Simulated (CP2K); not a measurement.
**CH3FSSi (SMILES FC1[SiH2]S1): GFN0-xTB**

Aim: the energy change on altering one bond length of CH3FSSi at GFN0-xTB, from 2 runs. 

The calculation is run with CP2K 2026.2.

3 further runs of the same task are left out: 2 that didn't finish, 1 set aside as unsound or not needed.

### 1 The molecule

CH3FSSi has 7 atoms, charge 0, and is taken as a singlet. As SMILES, `FC1[SiH2]S1`. The coordinates come from a PBE0-D4/def2-TZVP relaxation.

Bond lengths: F1–C2 1.366 Å, C2–Si3 1.856 Å, C2–S4 1.839 Å, Si3–S4 2.095 Å, C2–H5 1.087 Å, Si3–H6 1.477 Å, Si3–H7 1.480 Å. Some angles: F1–C2–Si3 119.7°, F1–C2–S4 114.8°, Si3–C2–S4 69.1°, C2–Si3–S4 55.1°, C2–S4–Si3 55.8°, F1–C2–H5 109.9°, Si3–C2–H5 123.7°, S4–C2–H5 112.9°, C2–Si3–H6 117.5°, C2–Si3–H7 120.9°.

### 2 Energy and forces at GFN0-xTB

The input, job.inp:

```
&FORCE_EVAL
 METHOD QS
 &DFT
  &QS
   METHOD XTB
   EPS_DEFAULT 1.0E-10
   &XTB
    GFN_TYPE 0
    CHECK_ATOMIC_CHARGES F
   &END
  &END
  &POISSON
   PERIODIC NONE
   POISSON_SOLVER ANALYTIC
  &END
  &SCF
   SCF_GUESS ATOMIC
   EPS_SCF 1.0E-07
   MAX_SCF 150
   ADDED_MOS 8
   &DIAGONALIZATION
    ALGORITHM STANDARD
   &END
   &MIXING
    METHOD DIRECT_P_MIXING
    ALPHA 0.4
   &END
   &SMEAR ON
    METHOD FERMI_DIRAC
    ELECTRONIC_TEMPERATURE [K] 300
   &END
  &END
  &PRINT
   &MOMENTS
    PERIODIC F
    REFERENCE COM
    MAX_MOMENT 1
   &END
   &MO ON
    ENERGIES T
    OCCUPATION_NUMBERS T
    NDIGITS 6
    &EACH
     QS_SCF 0
    &END
    ADD_LAST NUMERIC
   &END
   &HIRSHFELD OFF
   &END
  &END
 &END
 &SUBSYS
  &CELL
   ABC 11.9 10.2 11.1
   PERIODIC NONE
  &END
  &COORD
   F     -1.909000     0.103100     0.435700
   C     -0.813100     0.144100    -0.378100
   Si     0.883100    -0.025600     0.355100
   S     -0.085400    -1.497300    -0.777900
   H     -1.031700     0.735800    -1.262900
   H      0.977500    -0.211900     1.817300
   H      2.039800     0.683800    -0.235000
  &END
  &TOPOLOGY
   &CENTER_COORDINATES
   &END
  &END
 &END
 &PRINT
  &FORCES ON
  &END
 &END
&END

&GLOBAL
 PROJECT job
 RUN_TYPE ENERGY_FORCE
 PRINT_LEVEL MEDIUM
&END
```

Run with:

```sh
$ OMP_NUM_THREADS=1 cp2k.psmp -i job.inp > job.out 2>&1
```

The program printed:

```text
CP2K| version string:                                       CP2K version 2026.2
 CP2K| Input file name                                                   job.inp

 GLOBAL| Basis set file name                                           BASIS_SET
 GLOBAL| Potential file name                                           POTENTIAL
 GLOBAL| Coordinate file name                                      __STD_INPUT__
 GLOBAL| Method name                                                        CP2K
 GLOBAL| Project name                                                        job
 GLOBAL| Run type                                                   ENERGY_FORCE
 GLOBAL| FFT library                                                       FFTW3
 GLOBAL| Diagonalization library                                       ScaLAPACK
 GLOBAL| Global print level                                               MEDIUM
 GLOBAL| Total number of message passing processes                             1
 GLOBAL| Number of threads for this process                                    1
 GLOBAL| CPU model name                          Intel(R) Xeon(R) Platinum 8488C

 CELL| Volume [angstrom^3]:                                          1347.318000
 CELL| Vector a [angstrom]:      11.900     0.000     0.000   |a| =    11.900000
 CELL| Vector b [angstrom]:       0.000    10.200     0.000   |b| =    10.200000
 CELL| Vector c [angstrom]:       0.000     0.000    11.100   |c| =    11.100000
 CELL| Angle (b,c), alpha [degree]:                                    90.000000
 CELL| Angle (a,c), beta  [degree]:                                    90.000000
 CELL| Angle (a,b), gamma [degree]:                                    90.000000
 CELL| Numerically orthorhombic:                                             YES
 CELL| Periodicity                                                          NONE

 GENERATE|  Preliminary Number of Bonds generated:                             0
 GENERATE|  Achieved consistency in connectivity generation.

 xTB| Parameter file                                             xTB0_parameters
 xTB| Basis expansion STO-NG                                                   6
 xTB| Basis expansion STO-NG for Hydrogen                                      4
 xTB| Repulsive pair potential accuracy                               0.1000E-09
 xTB| Repulsive enhancement factor                                     -0.090000
 xTB| Halogen interaction potential                                            T
 xTB| Halogen interaction potential cutoff radius                         20.000
 xTB| Nonbonded interactions                                                   F
 xTB| vdW potential type:                                                  DFTD4
 xTB| D4 Dispersion: Parameter                                         dftd3.dat
 xTB| Huckel constants ks kp kd                        2.000     2.487     2.270
 xTB| Huckel constants ksp k2sh                                  2.243     1.124
 xTB| Mataga-Nishimoto exponent                                            2.000
 xTB| Repulsion potential exponent                                         1.500
 xTB| Coordination number scaling kcn(s) kcn(p) kc     0.006    -0.003    -0.005
 xTB| Electronegativity scaling                                            0.000
 xTB| Halogen potential scaling kxr kx2                          1.300     0.440
 xTB| SCC mixer:                                                       NONE
 xTB| tblite accuracy:                                                 1.000E+00
 xTB| tblite SCC mixer damping:                                            0.400
 xTB| tblite SCC mixer iterations:                                           250
 xTB| tblite SCC mixer memory:                                               250
 xTB| tblite SCC mixer solver:                                         GVD
 xTB| tblite SCC mixer omega0:                                         1.000E-02
 xTB| tblite SCC mixer min weight:                                     1.000E+00
 xTB| tblite SCC mixer max weight:                                     1.000E+05
 xTB| tblite SCC mixer weight factor:                                  1.000E-02

 vdW POTENTIAL|                                                   Pair Potential
 vdW POTENTIAL|          DFT-D4(Version 4.0)
 vdW POTENTIAL|          see
 vdW POTENTIAL|          E. Caldeweyher et al, PCCP 22: 8499 (2020)
 vdW POTENTIAL|          E. Caldeweyher et al, JCP 150: 154122 (2019)
 vdW POTENTIAL|          E. Caldeweyher et al, JCP 147: 034112 (2017)

 ATOMIC KIND INFORMATION

  1. Atomic kind: F                                     Number of atoms:       1

     Orbital Basis Set                                           Fluorine_STO-6G

       Number of orbital shell sets:                                           2
       Number of orbital shells:                                               2
       Number of primitive Cartesian functions:                               12
       Number of Cartesian basis functions:                                    4
       Number of spherical basis functions:                                    4
       Norm type:                                                              2

     AE Potential information for                                       Fluorine
       Gaussian exponent of the core charge distribution:               3.858025
       Electronic configuration (s p d ...):                       2   5   0   0

  2. Atomic kind: C                                     Number of atoms:       1

     Orbital Basis Set                                             Carbon_STO-6G

       Number of orbital shell sets:                                           2
       Number of orbital shells:                                               2
       Number of primitive Cartesian functions:                               12
       Number of Cartesian basis functions:                                    4
       Number of spherical basis functions:                                    4
       Norm type:                                                              2

     AE Potential information for                                         Carbon
       Gaussian exponent of the core charge distribution:               3.373250
       Electronic configuration (s p d ...):                       2   2   0   0

  3. Atomic kind: Si                                    Number of atoms:       1

     Orbital Basis Set                                            Silicon_STO-6G

       Number of orbital shell sets:                                           3
       Number of orbital shells:                                               3
       Number of primitive Cartesian functions:                               18
       Number of Cartesian basis functions:                                   10
       Number of spherical basis functions:                                    9
       Norm type:                                                              2

     AE Potential information for                                        Silicon
       Gaussian exponent of the core charge distribution:               1.623245
       Electronic configuration (s p d ...):                       2   2   0   0

  4. Atomic kind: S                                     Number of atoms:       1

     Orbital Basis Set                                             Sulfur_STO-6G

       Number of orbital shell sets:                                           3
       Number of orbital shells:                                               3
       Number of primitive Cartesian functions:                               18
       Number of Cartesian basis functions:                                   10
       Number of spherical basis functions:                                    9
       Norm type:                                                              2

     AE Potential information for                                         Sulfur
       Gaussian exponent of the core charge distribution:               1.922338
       Electronic configuration (s p d ...):                       2   4   0   0

  5. Atomic kind: H                                     Number of atoms:       3

     Orbital Basis Set                                           Hydrogen_STO-4G

       Number of orbital shell sets:                                           2
       Number of orbital shells:                                               2
       Number of primitive Cartesian functions:                               16
       Number of Cartesian basis functions:                                    2
       Number of spherical basis functions:                                    2
       Norm type:                                                              2

     AE Potential information for                                       Hydrogen
       Gaussian exponent of the core charge distribution:              12.500000
       Electronic configuration (s p d ...):                       1   0   0   0

 MOLECULE KIND INFORMATION

 All atoms are their own molecule, skipping detailed information

 TOTAL NUMBERS AND MAXIMUM NUMBERS

  Total number of            - Atomic kinds:                                   5
                             - Atoms:                                          7
                             - Shell sets:                                    16
                             - Shells:                                        16
                             - Primitive Cartesian functions:                108
                             - Cartesian basis functions:                     34
                             - Spherical basis functions:                     32

  Maximum angular momentum of the orbital basis functions:                     2

 MODULE QUICKSTEP: ATOMIC COORDINATES IN ANGSTROM

   Atom Kind Element         X             Y             Z       Z(eff)     Mass
      1    1 F     9      3.975600      5.583850      5.708500   7.0000  18.9984
      2    2 C     6      5.071500      5.624850      4.894700   4.0000  12.0107
      3    3 Si   14      6.767700      5.455150      5.627900   4.0000  28.0855
      4    4 S    16      5.799200      3.983450      4.494900   6.0000  32.0650
      5    5 H     1      4.852900      6.216550      4.009900   1.0000   1.0079
      6    5 H     1      6.862100      5.268850      7.090100   1.0000   1.0079
      7    5 H     1      7.924400      6.164550      5.037800   1.0000   1.0079

                        added MOs                                         8    0
                        --------------------------------------------------------
                        Smear method:                                FERMI_DIRAC
                        Electronic temperature [K]:                        300.0
                        Electronic temperature [a.u.]:                  9.50E-04
                        Accuracy threshold:                             1.00E-10
                        --------------------------------------------------------
                        No outer SCF

 PW_GRID| Information for grid number                                          1
 PW_GRID| Cutoff [a.u.]                                                      1.0
 PW_GRID| spherical cutoff:                                                   NO
 PW_GRID|   Bounds   1             -6       5                Points:          12
 PW_GRID|   Bounds   2             -4       4                Points:           9
 PW_GRID|   Bounds   3             -4       4                Points:           9
 PW_GRID| Volume element (a.u.^3)   9.354         Volume (a.u.^3)      9092.1527
 PW_GRID| Grid span                                                    FULLSPACE

 POISSON| Solver                                                        ANALYTIC
 POISSON| Periodicity                                                       NONE

 EEQ| Molecular solver time[s]                                             0.000

 Extrapolation method: initial_guess

 Number of electrons:                                                         24
 Number of occupied orbitals:                                                 12
 Number of molecular orbitals:                                                20

 Number of orbital functions:                                                 32
 Number of independent orbital functions:                                     32

 MO| EIGENVALUES AND OCCUPATION NUMBERS
 MO|
 MO|  Index      Eigenvalue [a.u.]        Eigenvalue [eV]             Occupation
 MO|      1              -0.814713             -22.169466               2.000000
 MO|      2              -0.745447             -20.284633               2.000000
 MO|      3              -0.607943             -16.542976               2.000000
[... 16 lines of this table left out ...]
 MO|     20              -0.076964              -2.094297               0.000000
 MO| Sum:                                                              24.000000
 MO| E(Fermi):           -0.292831 a.u.         -7.968348 eV
 MO| Band gap:            0.130974 a.u.          3.563986 eV

 Diagonalization                       Time:      0.00            -12.7007960109
  Core Hamiltonian energy:                                    -12.71490841136316
  Repulsive potential energy:                                   0.07434685137106
  SRB Correction energy:                                       -0.01269511742916
  Charge equilibration energy:                                 -0.05836852404723
  Dispersion energy:                                           -0.00186592683484
  Electronic entropic energy:                                  -0.00000000000000
  Fermi energy:                                                -0.29283143079553

  Total energy:                                               -12.70079601087416

 MULLIKEN POPULATION ANALYSIS

  # Atom   Element   Kind        Atomic population                    Net charge
       1     F          1                 7.278233                     -0.278233
       2     C          2                 3.756175                      0.243825
       3     Si         3                 3.006348                      0.993652
       4     S          4                 6.470872                     -0.470872
       5     H          5                 1.039647                     -0.039647
       6     H          5                 1.224172                     -0.224172
       7     H          5                 1.224553                     -0.224553
 # Total charge                          24.000000                     -0.000000

 TB_DIPOLE| Dipole type                                             non-periodic
 TB_DIPOLE| Ref. Point [Bohr]      10.67949879       9.47783496       9.74520797
 TB_DIPOLE| Moment [a.u.]           1.16091736       1.04091626       0.38016097
 TB_DIPOLE| Moment [Debye]          2.95075733       2.64574497       0.96627272
 TB_DIPOLE| Derivative [a.u.]       0.00000000       0.00000000       0.00000000

 MO| EIGENVALUES AND OCCUPATION NUMBERS
 MO|
 MO|  Index      Eigenvalue [a.u.]        Eigenvalue [eV]             Occupation
 MO|      1              -0.814713             -22.169466               2.000000
 MO|      2              -0.745447             -20.284633               2.000000
 MO|      3              -0.607943             -16.542976               2.000000
[... 16 lines of this table left out ...]
 MO|     20              -0.076964              -2.094297               0.000000
 MO| Sum:                                                              24.000000
 MO| E(Fermi):           -0.292831 a.u.         -7.968348 eV
 MO| Band gap:            0.130974 a.u.          3.563986 eV

 EEQ| Molecular solver time[s]                                             0.000
 EEQ| Molecular solver time[s]                                             0.000

 ENERGY| Total FORCE_EVAL ( QS ) energy [hartree]            -12.700796010874164

 FORCES| Atomic forces [hartree/bohr]
 FORCES|   Atom     x               y               z               |f|
 FORCES|      1  5.74896872E-03 -2.66783595E-04 -7.07873812E-03   9.12306682E-03
 FORCES|      2 -4.43712776E-03  1.05552603E-02  1.01898777E-02   1.53275970E-02
 FORCES|      3  8.36238636E-03  1.22040272E-04  3.44824708E-03   9.04625930E-03
[... 4 lines of this table left out ...]
 FORCES| Sum    -4.85722573E-17  2.51534904E-17 -1.86482774E-16
 FORCES| Total atomic force                                       1.94339361E-16

 MEMORY| Estimated peak process memory [MiB]                                 189

 -------------------------------------------------------------------------------
 ----                             MULTIGRID INFO                            ----
 -------------------------------------------------------------------------------
 total grid count     :          5852              cutoff [a.u.]            1.00

 -------------------------------------------------------------------------------
 -                                                                             -
 -                                T I M I N G                                  -
 -                                                                             -
 -------------------------------------------------------------------------------
 SUBROUTINE                       CALLS  ASD         SELF TIME        TOTAL TIME
                                MAXIMUM       AVERAGE  MAXIMUM  AVERAGE  MAXIMUM
 CP2K                                 1  1.0    0.007    0.007    0.047    0.047
 qs_forces                            1  2.0    0.000    0.000    0.020    0.020
 qs_init_subsys                       1  2.0    0.004    0.004    0.018    0.018
 qs_energies                          1  3.0    0.000    0.000    0.011    0.011
 build_gfn0_xtb_matrices              2  4.0    0.009    0.009    0.010    0.010
 parser_read_line                  1000  3.0    0.000    0.000    0.007    0.007
 parser_read_line_low                 5  4.0    0.006    0.006    0.006    0.006
 cp_dbcsr_plus_fm_fm_t                3  7.0    0.000    0.000    0.004    0.004
 init_scf_run                         1  4.0    0.000    0.000    0.003    0.003
 qs_env_setup                         1  3.0    0.000    0.000    0.003    0.003
 qs_energies_init_hamiltonians        1  4.0    0.000    0.000    0.003    0.003
 qs_env_rebuild_pw_env                3  3.7    0.000    0.000    0.003    0.003
 do_nonscf                            1  4.0    0.000    0.000    0.003    0.003
 pw_env_rebuild                       1  5.0    0.000    0.000    0.003    0.003
 scf_env_initial_rho_setup            1  5.0    0.000    0.000    0.003    0.003
 -------------------------------------------------------------------------------

 -------------------------------------------------------------------------------
```

It took 1.2 s on 1 thread of Intel Xeon Platinum 8488C (Sapphire Rapids), shared host; peak memory 0.19 GiB.

(Part 1 of 2 ends here.)
